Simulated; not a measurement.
# C18H12 (tet): levels of theory

Method: DFT custom functional, Gaussian basis def2-SVP, and further levels as typed in the inputs.

### Step 1. Starting point

Bond lengths (14 of 33 bonds, heavy atoms first): C1–C2 1.400 Å, C2–C3 1.413 Å, C3–C4 1.398 Å, C4–C5 1.400 Å, C5–C6 1.384 Å, C6–C7 1.420 Å, C7–C8 1.406 Å, C8–C9 1.410 Å, C9–C10 1.403 Å, C10–C11 1.420 Å, C11–C12 1.393 Å, C8–C13 1.385 Å, C12–C13 1.409 Å, C13–C14 1.395 Å. Angles (14 of 54 angles, heavy atoms first): C1–C2–C3 118.2°, C2–C1–C18 121.8°, C2–C3–C4 121.3°, C3–C4–C5 123.0°, C3–C4–C17 118.3°, C5–C4–C17 118.6°, C4–C5–C6 123.3°, C5–C6–C7 122.0°, C5–C6–C15 118.8°, C7–C6–C15 119.1°, C6–C7–C8 120.4°, C7–C8–C9 119.4°, C7–C8–C13 120.1°, C9–C8–C13 120.4°.

Coordinates:

```xyz
30

C    -4.8252    0.9281   -0.2970
C    -4.9312   -0.4636   -0.1832
C    -3.7409   -1.2177   -0.0819
C    -2.4871   -0.5991   -0.0917
C    -1.2843   -1.3101   -0.0022
C    -0.0392   -0.7065   -0.0373
C     1.1638   -1.4543    0.0642
C     2.4098   -0.8033    0.0594
C     3.5907   -1.5669    0.1612
C     4.8415   -0.9314    0.1322
C     4.9201    0.4806    0.0037
C     3.7338    1.2034   -0.1062
C     2.4731    0.5757   -0.0517
C     1.2918    1.3109   -0.1543
C     0.0316    0.6836   -0.1477
C    -1.1599    1.4346   -0.2393
C    -2.4343    0.8155   -0.2104
C    -3.5924    1.5709   -0.3072
H    -5.7399    1.4991   -0.3661
H    -5.8974   -0.9643   -0.1826
H    -3.8045   -2.2793    0.0085
H    -1.3301   -2.4170    0.0914
H     1.1015   -2.5371    0.1731
H     3.5865   -2.6532    0.2571
H     5.7533   -1.4926    0.2159
H     5.8855    0.9647    0.0025
H     3.8010    2.3066   -0.1876
H     1.3502    2.4164   -0.2618
H    -1.0985    2.5381   -0.3325
H    -3.5760    2.6138   -0.4213
```

### Step 2. Relaxing the atoms: C18H12 (tet)

Input file input.yaml:

```yaml
crystal:
  periodic: [false, false, false]
  atoms:
    - { symbol: C, position_ang: [-4.82519372, 0.9281251, -0.29703503] }
    - { symbol: C, position_ang: [-4.93123493, -0.46357388, -0.18315759] }
    - { symbol: C, position_ang: [-3.74085741, -1.21769001, -0.08188818] }
    - { symbol: C, position_ang: [-2.48707218, -0.59906865, -0.09166378] }
    - { symbol: C, position_ang: [-1.28425682, -1.31006427, -0.00218966] }
    - { symbol: C, position_ang: [-0.03924677, -0.7064536, -0.03727477] }
    - { symbol: C, position_ang: [1.16379367, -1.45430068, 0.06424953] }
    - { symbol: C, position_ang: [2.4097535, -0.80331852, 0.05944716] }
    - { symbol: C, position_ang: [3.59065215, -1.56691993, 0.16117245] }
    - { symbol: C, position_ang: [4.84147487, -0.93144836, 0.13220969] }
    - { symbol: C, position_ang: [4.92005056, 0.48056111, 0.00367877] }
    - { symbol: C, position_ang: [3.73376583, 1.20338234, -0.10623083] }
    - { symbol: C, position_ang: [2.47306208, 0.57569124, -0.05174022] }
    - { symbol: C, position_ang: [1.29175086, 1.31092715, -0.15433325] }
    - { symbol: C, position_ang: [0.03163729, 0.68356859, -0.1476565] }
    - { symbol: C, position_ang: [-1.15985594, 1.43455118, -0.23929286] }
    - { symbol: C, position_ang: [-2.43429258, 0.81550238, -0.21043817] }
    - { symbol: C, position_ang: [-3.59236202, 1.57087187, -0.30721609] }
    - { symbol: H, position_ang: [-5.73994457, 1.49912699, -0.36612167] }
    - { symbol: H, position_ang: [-5.8973789, -0.96425885, -0.18263472] }
    - { symbol: H, position_ang: [-3.80445852, -2.27931262, 0.00845585] }
    - { symbol: H, position_ang: [-1.33011355, -2.41703728, 0.09141617] }
    - { symbol: H, position_ang: [1.10152946, -2.53710195, 0.17309947] }
    - { symbol: H, position_ang: [3.58650978, -2.65320931, 0.25710338] }
    - { symbol: H, position_ang: [5.75327493, -1.49261373, 0.21592788] }
    - { symbol: H, position_ang: [5.88553216, 0.96466163, 0.00249087] }
    - { symbol: H, position_ang: [3.80097236, 2.30656663, -0.18762669] }
    - { symbol: H, position_ang: [1.35024563, 2.41643077, -0.26178912] }
    - { symbol: H, position_ang: [-1.09854937, 2.53813882, -0.33246104] }
    - { symbol: H, position_ang: [-3.57601657, 2.61380262, -0.42132841] }
basis:
  gaussian: { orbitals: def2-SVP }
hamiltonian:
  xc: { name: B3LYP }
relax:
  f_tol: 0.015
  max_steps: 80
output:
  orbitals: {}
```

The run is started by

```console
dft run input.yaml --threads 4 --pin off --max-ram 10240MiB --backend cpu --events-out ev --progress --plain --runs-dir out
```

What time and memory should one allow on 4 threads of Intel Xeon Platinum 8259CL at 2.50GHz (Skylake/Cascade Lake), shared host?

About 2.5 min, with a peak of 2.2 GiB.
